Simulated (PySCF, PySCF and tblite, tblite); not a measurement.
# C₉H₁₀O: conformers and averaged spectra, part 2 of 4

PySCF and tblite. Atoms count from 0.

### 5 Shieldings, conformer 1: CAM-B3LYP/6-31G*

Job settings and geometry (Å):

```
{"job": {"xc": "CAM-B3LYP", "basis": "6-31G*", "kind": "nmr", "pop": true}, "charge": 0, "multiplicity": 1}
C      2.980485     1.398771    -0.007376
C      2.405914     0.216067    -0.113430
C      1.823780    -0.549849     1.040247
O      0.723990    -1.359448     0.680639
C     -0.449469    -0.764086     0.322194
C     -1.491636    -1.636130     0.003772
C     -2.724965    -1.143181    -0.366698
C     -2.942469     0.224892    -0.425047
C     -1.911456     1.089634    -0.110592
C     -0.667133     0.607231     0.261785
H      3.408786     1.901093    -0.857179
H      3.053537     1.911690     0.938354
H      2.335083    -0.289662    -1.066886
H      1.561774     0.123964     1.867247
H      2.568801    -1.267427     1.405583
H     -1.304352    -2.697309     0.055401
H     -3.522176    -1.829501    -0.611466
H     -3.907662     0.611049    -0.715529
H     -2.068289     2.157663    -0.155040
H      0.122309     1.305216     0.490544
```

What it wrote:

```text
coarse grid: 17064 points
cycle   1  E = -423.9197939225  dE =  2.041e+00  |g| = 5.814e-01  |ddm| = 4.428e+00
cycle   2  E = -423.9296930886  dE = -9.899e-03  |g| = 5.978e-01  |ddm| = 1.025e+00
cycle   3  E = -423.9953543358  dE = -6.566e-02  |g| = 8.695e-02  |ddm| = 5.041e-01
cycle   4  E = -423.9966976102  dE = -1.343e-03  |g| = 3.425e-02  |ddm| = 9.739e-02
cycle   5  E = -423.9969733018  dE = -2.757e-04  |g| = 6.479e-03  |ddm| = 3.808e-02
cycle   6  E = -423.9969826799  dE = -9.378e-06  |g| = 2.347e-03  |ddm| = 9.067e-03
final grid: 165800 points
cycle   7  E = -423.9180959097  dE = -2.253e-05  |g| = 5.305e-03  |ddm| = 2.739e-02
cycle   8  E = -423.9180940353  dE =  1.874e-06  |g| = 6.169e-03  |ddm| = 1.077e-02
cycle   9  E = -423.9181031631  dE = -9.128e-06  |g| = 8.138e-04  |ddm| = 6.146e-03
cycle  10  E = -423.9181033191  dE = -1.560e-07  |g| = 1.036e-04  |ddm| = 9.327e-04
cycle  11  E = -423.9181033220  dE = -2.914e-09  |g| = 4.114e-05  |ddm| = 1.589e-04
cycle  12  E = -423.9181033224  dE = -3.926e-10  |g| = 1.628e-05  |ddm| = 5.042e-05
converged SCF energy = -423.9181033224

GIAO shielding tensors (ppm)
atom      isotropic    diamagn.    paramagn.     s11        s22        s33       span
  0 C       83.834     257.526    -173.693    -22.870     96.520    177.850    200.720
  1 C       59.939     255.534    -195.594    -48.842     69.753    158.907    207.749
  2 C      127.727     244.064    -116.337    101.380    120.372    161.431     60.051
  3 O      236.652     397.014    -160.362    175.820    240.631    293.505    117.685
  4 C       43.085     252.336    -209.250    -36.520     36.282    129.494    166.015
  5 C       81.318     260.080    -178.762      0.438     68.405    175.112    174.674
  6 C       70.497     255.706    -185.209    -28.836     56.478    183.849    212.685
  7 C       79.989     256.166    -176.177    -15.385     68.071    187.281    202.666
  8 C       70.996     258.103    -187.106    -28.762     58.039    183.712    212.473
  9 C       87.241     265.933    -178.693      9.663     65.098    186.960    177.297
 10 H       27.124      30.221      -3.097     23.691     26.737     30.943      7.252
 11 H       27.047      32.014      -4.966     23.321     26.958     30.862      7.542
 12 H       26.190      32.346      -6.155     22.572     26.502     29.497      6.925
 13 H       27.665      32.023      -4.359     24.949     26.454     31.591      6.641
 14 H       27.380      28.795      -1.415     22.476     28.070     31.594      9.118
 15 H       25.588      31.235      -5.646     21.813     25.258     29.694      7.882
 16 H       25.086      27.196      -2.109     21.581     25.692     27.985      6.404
 17 H       25.547      27.382      -1.834     22.077     26.445     28.120      6.043
 18 H       25.168      31.076      -5.908     21.470     25.355     28.681      7.211
 19 H       25.538      37.559     -12.020     20.024     25.613     30.978     10.954
```

Run time: 35 s. Hardware: 1 thread of Intel Xeon Platinum 8488C, shared host; peak memory 0.84 GiB.

This run: HOMO -7.28 eV, LUMO 1.37 eV; dipole 1.31 D.

### 6 Shieldings, conformer 2: CAM-B3LYP/6-31G*

Job settings and geometry (Å):

```
{"job": {"xc": "CAM-B3LYP", "basis": "6-31G*", "kind": "nmr", "pop": false}, "charge": 0, "multiplicity": 1}
C      1.978620    -1.789655     0.156045
C      2.520586    -0.679035    -0.304476
C      2.128702     0.710721     0.114893
O      1.008977     0.786483     0.964954
C     -0.234017     0.564268     0.449665
C     -0.507843     0.221760    -0.869533
C     -1.819692     0.035312    -1.273650
C     -2.864710     0.182629    -0.381284
C     -2.592326     0.519111     0.935678
C     -1.290792     0.709116     1.349864
H      2.305180    -2.760060    -0.175026
H      1.183288    -1.771720     0.882405
H      3.322904    -0.703008    -1.030111
H      1.982767     1.340018    -0.776230
H      2.948019     1.148860     0.698341
H      0.288115     0.085096    -1.584719
H     -2.019669    -0.231312    -2.301322
H     -3.883368     0.034417    -0.705847
H     -3.399813     0.635004     1.643452
H     -1.060076     0.972672     2.370198
```

What it wrote:

```text
coarse grid: 17064 points
cycle   1  E = -423.9161451291  dE =  2.055e+00  |g| = 5.904e-01  |ddm| = 4.422e+00
cycle   2  E = -423.9225689794  dE = -6.424e-03  |g| = 6.215e-01  |ddm| = 1.069e+00
cycle   3  E = -423.9950388413  dE = -7.247e-02  |g| = 8.856e-02  |ddm| = 5.372e-01
cycle   4  E = -423.9964356962  dE = -1.397e-03  |g| = 3.571e-02  |ddm| = 9.896e-02
cycle   5  E = -423.9967351075  dE = -2.994e-04  |g| = 6.746e-03  |ddm| = 3.862e-02
cycle   6  E = -423.9967452652  dE = -1.016e-05  |g| = 2.560e-03  |ddm| = 9.681e-03
cycle   7  E = -423.9967470401  dE = -1.775e-06  |g| = 6.080e-04  |ddm| = 3.129e-03
final grid: 165800 points
cycle   8  E = -423.9182046852  dE = -2.440e-05  |g| = 4.153e-03  |ddm| = 2.540e-02
cycle   9  E = -423.9182064854  dE = -1.800e-06  |g| = 3.574e-03  |ddm| = 8.032e-03
cycle  10  E = -423.9182095007  dE = -3.015e-06  |g| = 6.162e-04  |ddm| = 3.328e-03
cycle  11  E = -423.9182095678  dE = -6.712e-08  |g| = 1.514e-04  |ddm| = 5.983e-04
cycle  12  E = -423.9182095726  dE = -4.799e-09  |g| = 3.028e-05  |ddm| = 1.839e-04
cycle  13  E = -423.9182095728  dE = -1.970e-10  |g| = 1.638e-05  |ddm| = 4.970e-05
converged SCF energy = -423.9182095728

GIAO shielding tensors (ppm)
atom      isotropic    diamagn.    paramagn.     s11        s22        s33       span
  0 C       82.625     258.562    -175.937    -23.330     84.344    186.861    210.191
  1 C       69.414     253.273    -183.859    -38.383     84.621    162.003    200.386
  2 C      130.402     244.189    -113.787    107.099    120.375    163.731     56.632
  3 O      246.038     398.723    -152.685    171.547    275.531    291.036    119.489
  4 C       43.948     253.134    -209.187    -37.147     36.540    132.450    169.597
  5 C       86.429     265.630    -179.200      8.322     63.295    187.672    179.350
  6 C       71.262     257.859    -186.597    -28.027     58.093    183.721    211.748
  7 C       80.070     256.285    -176.215    -14.873     67.857    187.224    202.097
  8 C       70.535     256.196    -185.661    -28.744     56.575    183.775    212.518
  9 C       81.782     260.699    -178.917      1.549     68.506    175.292    173.743
 10 H       27.111      29.168      -2.057     24.451     26.811     30.071      5.620
 11 H       27.127      35.288      -8.161     23.584     25.789     32.007      8.424
 12 H       26.653      28.819      -2.166     25.526     26.720     27.713      2.187
 13 H       27.833      31.241      -3.408     24.911     26.267     32.323      7.411
 14 H       27.549      29.055      -1.505     22.726     27.307     32.615      9.889
 15 H       25.861      36.736     -10.874     21.359     24.955     31.271      9.912
 16 H       25.166      30.540      -5.375     21.472     25.475     28.550      7.077
 17 H       25.542      27.463      -1.920     22.075     26.503     28.048      5.974
 18 H       25.056      27.760      -2.704     21.560     25.654     27.955      6.395
 19 H       25.463      31.938      -6.476     21.729     25.016     29.643      7.914
```

Wall time 33 s (1 thread of Intel Xeon Platinum 8488C, shared host); peak memory 0.88 GiB.

This run: HOMO -7.27 eV, LUMO 1.54 eV; dipole 1.31 D.

### 7 Shieldings, conformer 3: CAM-B3LYP/6-31G*

Job settings and geometry (Å):

```
{"job": {"xc": "CAM-B3LYP", "basis": "6-31G*", "kind": "nmr", "pop": false}, "charge": 0, "multiplicity": 1}
C      4.036481     0.430699     0.493087
C      2.997164    -0.262466     0.071035
C      1.592763    -0.050665     0.546435
O      0.740367    -0.089674    -0.581038
C     -0.599045     0.068632    -0.399819
C     -1.223398     0.264512     0.826832
C     -2.600120     0.413982     0.882261
C     -3.364765     0.370653    -0.267668
C     -2.742748     0.174399    -1.491519
C     -1.374030     0.024603    -1.560434
H      5.032417     0.233161     0.136585
H      3.936835     1.219535     1.220871
H      3.103525    -1.046079    -0.665249
H      1.504022     0.911440     1.068999
H      1.321823    -0.857659     1.247356
H     -0.653793     0.303340     1.742487
H     -3.073610     0.566247     1.841375
H     -4.436340     0.488783    -0.213676
H     -3.329696     0.138384    -2.397452
H     -0.873001    -0.128036    -2.503504
```

What it wrote:

```text
coarse grid: 17064 points
cycle   1  E = -423.9189299442  dE =  2.038e+00  |g| = 5.860e-01  |ddm| = 4.431e+00
cycle   2  E = -423.9265569891  dE = -7.627e-03  |g| = 6.126e-01  |ddm| = 1.089e+00
cycle   3  E = -423.9961144930  dE = -6.956e-02  |g| = 8.627e-02  |ddm| = 5.496e-01
cycle   4  E = -423.9974025864  dE = -1.288e-03  |g| = 3.535e-02  |ddm| = 9.645e-02
cycle   5  E = -423.9976904449  dE = -2.879e-04  |g| = 7.616e-03  |ddm| = 3.993e-02
cycle   6  E = -423.9977042179  dE = -1.377e-05  |g| = 2.339e-03  |ddm| = 1.037e-02
cycle   7  E = -423.9977057112  dE = -1.493e-06  |g| = 6.401e-04  |ddm| = 2.823e-03
final grid: 165800 points
cycle   8  E = -423.9191150692  dE = -2.684e-05  |g| = 4.342e-03  |ddm| = 2.878e-02
cycle   9  E = -423.9191167686  dE = -1.699e-06  |g| = 3.904e-03  |ddm| = 8.172e-03
cycle  10  E = -423.9191202190  dE = -3.450e-06  |g| = 7.173e-04  |ddm| = 3.478e-03
cycle  11  E = -423.9191203144  dE = -9.537e-08  |g| = 1.447e-04  |ddm| = 7.289e-04
cycle  12  E = -423.9191203189  dE = -4.510e-09  |g| = 4.218e-05  |ddm| = 2.093e-04
cycle  13  E = -423.9191203193  dE = -4.138e-10  |g| = 1.873e-05  |ddm| = 5.683e-05
converged SCF energy = -423.9191203193

GIAO shielding tensors (ppm)
atom      isotropic    diamagn.    paramagn.     s11        s22        s33       span
  0 C       83.261     255.729    -172.467    -19.189     95.272    173.700    192.889
  1 C       64.407     253.559    -189.153    -44.115     74.081    163.254    207.369
  2 C      127.307     247.669    -120.362    108.143    117.004    156.772     48.630
  3 O      238.651     398.173    -159.521    164.020    268.604    283.330    119.310
  4 C       42.681     250.430    -207.749    -36.179     33.272    130.950    167.130
  5 C       90.015     264.889    -174.874      9.437     73.164    187.443    178.006
  6 C       70.689     256.498    -185.809    -29.378     57.681    183.764    213.142
  7 C       79.841     254.911    -175.070    -15.804     68.149    187.177    202.981
  8 C       70.332     255.414    -185.082    -29.146     56.206    183.936    213.082
  9 C       81.420     261.190    -179.770      1.096     68.095    175.069    173.973
 10 H       27.169      27.511      -0.342     24.564     26.226     30.718      6.154
 11 H       27.091      32.549      -5.458     24.150     26.140     30.982      6.832
 12 H       25.985      30.360      -4.375     24.183     24.769     29.004      4.820
 13 H       28.011      34.456      -6.445     23.677     27.773     32.583      8.907
 14 H       27.720      32.653      -4.933     23.896     27.948     31.317      7.421
 15 H       25.905      35.781      -9.875     21.190     25.591     30.935      9.745
 16 H       25.083      29.029      -3.946     21.431     25.435     28.383      6.952
 17 H       25.495      25.799      -0.304     22.017     26.365     28.103      6.086
 18 H       25.051      27.237      -2.186     21.507     25.606     28.041      6.534
 19 H       25.539      32.804      -7.265     21.556     25.252     29.811      8.255
```

It took 32 s on 1 thread of Intel Xeon Platinum 8488C, shared host; peak memory 1 GiB.

Key values: HOMO -7.31 eV, LUMO 1.46 eV; dipole 1.19 D.

### 8 Shieldings, conformer 4: CAM-B3LYP/6-31G*

Job settings and geometry (Å):

```
{"job": {"xc": "CAM-B3LYP", "basis": "6-31G*", "kind": "nmr", "pop": false}, "charge": 0, "multiplicity": 1}
C      3.642622    -0.256793     0.632339
C      2.349826    -0.211098     0.375507
C      1.760704     0.415017    -0.856543
O      0.601852     1.176199    -0.586048
C     -0.573895     0.546293    -0.305934
C     -1.634481     1.389932     0.030765
C     -2.878155     0.870099     0.320016
C     -3.090513    -0.499463     0.278755
C     -2.044094    -1.336978    -0.057032
C     -0.788914    -0.827046    -0.347928
H      4.028735    -0.722444     1.522541
H      4.370423     0.162227    -0.043062
H      1.631174    -0.626631     1.068952
H      1.545868    -0.358173    -1.610078
H      2.467438     1.126061    -1.293363
H     -1.451036     2.452638     0.056075
H     -3.687617     1.536142     0.579984
H     -4.063123    -0.907646     0.507650
H     -2.197073    -2.405930    -0.093752
H      0.005111    -1.511728    -0.603545
```

What it wrote:

```text
coarse grid: 17064 points
cycle   1  E = -423.9169615738  dE =  2.040e+00  |g| = 5.877e-01  |ddm| = 4.432e+00
cycle   2  E = -423.9245692645  dE = -7.608e-03  |g| = 6.131e-01  |ddm| = 1.059e+00
cycle   3  E = -423.9941195349  dE = -6.955e-02  |g| = 8.865e-02  |ddm| = 5.306e-01
cycle   4  E = -423.9955334602  dE = -1.414e-03  |g| = 3.449e-02  |ddm| = 9.889e-02
cycle   5  E = -423.9958129131  dE = -2.795e-04  |g| = 6.653e-03  |ddm| = 3.828e-02
cycle   6  E = -423.9958229937  dE = -1.008e-05  |g| = 2.364e-03  |ddm| = 9.251e-03
cycle   7  E = -423.9958244834  dE = -1.490e-06  |g| = 6.465e-04  |ddm| = 2.926e-03
final grid: 165800 points
cycle   8  E = -423.9170310537  dE = -2.553e-05  |g| = 4.282e-03  |ddm| = 2.669e-02
cycle   9  E = -423.9170328736  dE = -1.820e-06  |g| = 3.738e-03  |ddm| = 8.099e-03
cycle  10  E = -423.9170361284  dE = -3.255e-06  |g| = 6.959e-04  |ddm| = 3.461e-03
cycle  11  E = -423.9170362165  dE = -8.807e-08  |g| = 1.395e-04  |ddm| = 6.520e-04
cycle  12  E = -423.9170362206  dE = -4.159e-09  |g| = 3.162e-05  |ddm| = 1.723e-04
cycle  13  E = -423.9170362209  dE = -2.364e-10  |g| = 1.693e-05  |ddm| = 4.889e-05
converged SCF energy = -423.9170362209

GIAO shielding tensors (ppm)
atom      isotropic    diamagn.    paramagn.     s11        s22        s33       span
  0 C       83.696     255.699    -172.004    -20.483     96.325    175.244    195.727
  1 C       66.336     257.293    -190.957    -46.892     75.173    170.726    217.617
  2 C      129.399     244.517    -115.119    100.700    124.036    163.460     62.760
  3 O      238.723     397.043    -158.320    167.780    258.260    290.130    122.350
  4 C       43.871     251.238    -207.367    -37.261     37.060    131.813    169.074
  5 C       80.738     260.140    -179.402     -0.257     67.812    174.660    174.918
  6 C       69.716     255.418    -185.703    -30.103     55.433    183.817    213.919
  7 C       80.025     255.435    -175.410    -15.035     67.939    187.170    202.204
  8 C       70.805     256.884    -186.080    -29.092     57.744    183.762    212.854
  9 C       89.999     265.075    -175.076     10.815     69.525    189.656    178.840
 10 H       27.227      30.405      -3.178     24.031     26.471     31.178      7.147
 11 H       27.214      30.463      -3.248     23.814     26.564     31.265      7.451
 12 H       26.030      34.242      -8.212     21.772     24.176     32.141     10.369
 13 H       27.374      31.284      -3.910     24.563     26.784     30.775      6.212
 14 H       27.717      30.914      -3.197     23.150     27.948     32.053      8.903
 15 H       25.547      31.654      -6.107     21.663     25.228     29.750      8.086
 16 H       25.034      27.062      -2.029     21.567     25.563     27.971      6.404
 17 H       25.518      26.540      -1.022     22.097     26.401     28.057      5.961
 18 H       25.088      29.774      -4.686     21.480     25.397     28.387      6.908
 19 H       25.835      35.825      -9.990     21.544     25.098     30.861      9.317
```

Wall time 34 s (1 thread of Intel Xeon Platinum 8488C, shared host); peak memory 0.88 GiB.

In short: HOMO -7.30 eV, LUMO 1.41 eV; dipole 1.20 D.

### 9 Shieldings, conformer 5: CAM-B3LYP/6-31G*

Job settings and geometry (Å):

```
{"job": {"xc": "CAM-B3LYP", "basis": "6-31G*", "kind": "nmr", "pop": false}, "charge": 0, "multiplicity": 1}
C      3.633472     0.371173     0.015496
C      3.024668    -0.636982     0.607945
C      1.539257    -0.836202     0.657513
O      0.881518     0.208920    -0.019050
C     -0.477680     0.199576    -0.080778
C     -1.300568    -0.772835     0.476731
C     -2.676313    -0.669862     0.343991
C     -3.245957     0.389132    -0.336308
C     -2.426486     1.359955    -0.892354
C     -1.056619     1.268722    -0.767758
H      4.705883     0.461276     0.012810
H      3.074677     1.140556    -0.487318
H      3.580578    -1.414097     1.115446
H      1.219146    -0.873721     1.711560
H      1.293892    -1.807228     0.197265
H     -0.888037    -1.612285     1.014633
H     -3.304047    -1.432592     0.781610
H     -4.318584     0.459645    -0.434203
H     -2.859406     2.192894    -1.426507
H     -0.404542     2.014634    -1.194582
```

What it wrote:

```text
coarse grid: 17064 points
cycle   1  E = -423.9161385650  dE =  2.052e+00  |g| = 5.964e-01  |ddm| = 4.419e+00
cycle   2  E = -423.9195860083  dE = -3.447e-03  |g| = 6.388e-01  |ddm| = 1.127e+00
cycle   3  E = -423.9970202811  dE = -7.743e-02  |g| = 8.818e-02  |ddm| = 5.780e-01
cycle   4  E = -423.9983925614  dE = -1.372e-03  |g| = 3.611e-02  |ddm| = 9.784e-02
cycle   5  E = -423.9986951952  dE = -3.026e-04  |g| = 7.227e-03  |ddm| = 3.912e-02
cycle   6  E = -423.9987074180  dE = -1.222e-05  |g| = 2.383e-03  |ddm| = 1.015e-02
cycle   7  E = -423.9987089869  dE = -1.569e-06  |g| = 6.437e-04  |ddm| = 2.935e-03
final grid: 165800 points
cycle   8  E = -423.9197706924  dE = -2.379e-05  |g| = 4.127e-03  |ddm| = 2.601e-02
cycle   9  E = -423.9197727374  dE = -2.045e-06  |g| = 3.375e-03  |ddm| = 7.949e-03
cycle  10  E = -423.9197755263  dE = -2.789e-06  |g| = 5.281e-04  |ddm| = 3.159e-03
cycle  11  E = -423.9197755744  dE = -4.813e-08  |g| = 1.610e-04  |ddm| = 5.390e-04
cycle  12  E = -423.9197755798  dE = -5.386e-09  |g| = 2.932e-05  |ddm| = 1.858e-04
cycle  13  E = -423.9197755800  dE = -2.040e-10  |g| = 1.441e-05  |ddm| = 4.639e-05
converged SCF energy = -423.9197755800

GIAO shielding tensors (ppm)
atom      isotropic    diamagn.    paramagn.     s11        s22        s33       span
  0 C       84.760     256.738    -171.978    -19.443     88.099    185.624    205.067
  1 C       68.695     251.768    -183.073    -37.643     82.080    161.648    199.291
  2 C      131.131     247.510    -116.379    114.352    118.010    161.030     46.678
  3 O      244.636     400.376    -155.740    164.742    279.834    289.332    124.589
  4 C       42.942     251.181    -208.239    -36.364     34.444    130.748    167.112
  5 C       89.678     264.551    -174.873      9.741     72.702    186.591    176.850
  6 C       70.607     256.337    -185.730    -29.440     57.671    183.589    213.029
  7 C       79.679     255.215    -175.536    -15.948     67.847    187.138    203.086
  8 C       70.261     256.087    -185.826    -29.259     56.199    183.843    213.102
  9 C       81.374     262.289    -180.915      1.180     68.186    174.755    173.575
 10 H       27.036      26.734       0.302     24.718     26.203     30.189      5.471
 11 H       26.467      35.489      -9.022     23.822     24.413     31.166      7.344
 12 H       26.439      27.145      -0.706     24.568     26.122     28.628      4.060
 13 H       27.927      32.369      -4.441     23.359     27.926     32.497      9.138
 14 H       27.926      32.540      -4.614     23.355     27.932     32.490      9.136
 15 H       25.909      35.087      -9.178     21.038     25.750     30.939      9.900
 16 H       25.071      28.631      -3.560     21.380     25.474     28.360      6.980
 17 H       25.480      26.087      -0.607     21.986     26.352     28.102      6.115
 18 H       25.024      28.062      -3.038     21.443     25.570     28.059      6.616
 19 H       25.464      33.934      -8.470     21.304     25.260     29.827      8.523
```

Run time: 33 s. Hardware: 1 thread of Intel Xeon Platinum 8488C, shared host; peak memory 0.87 GiB.

In short: HOMO -7.35 eV, LUMO 1.45 eV; dipole 1.19 D.

(Part 2 of 4 ends here.)
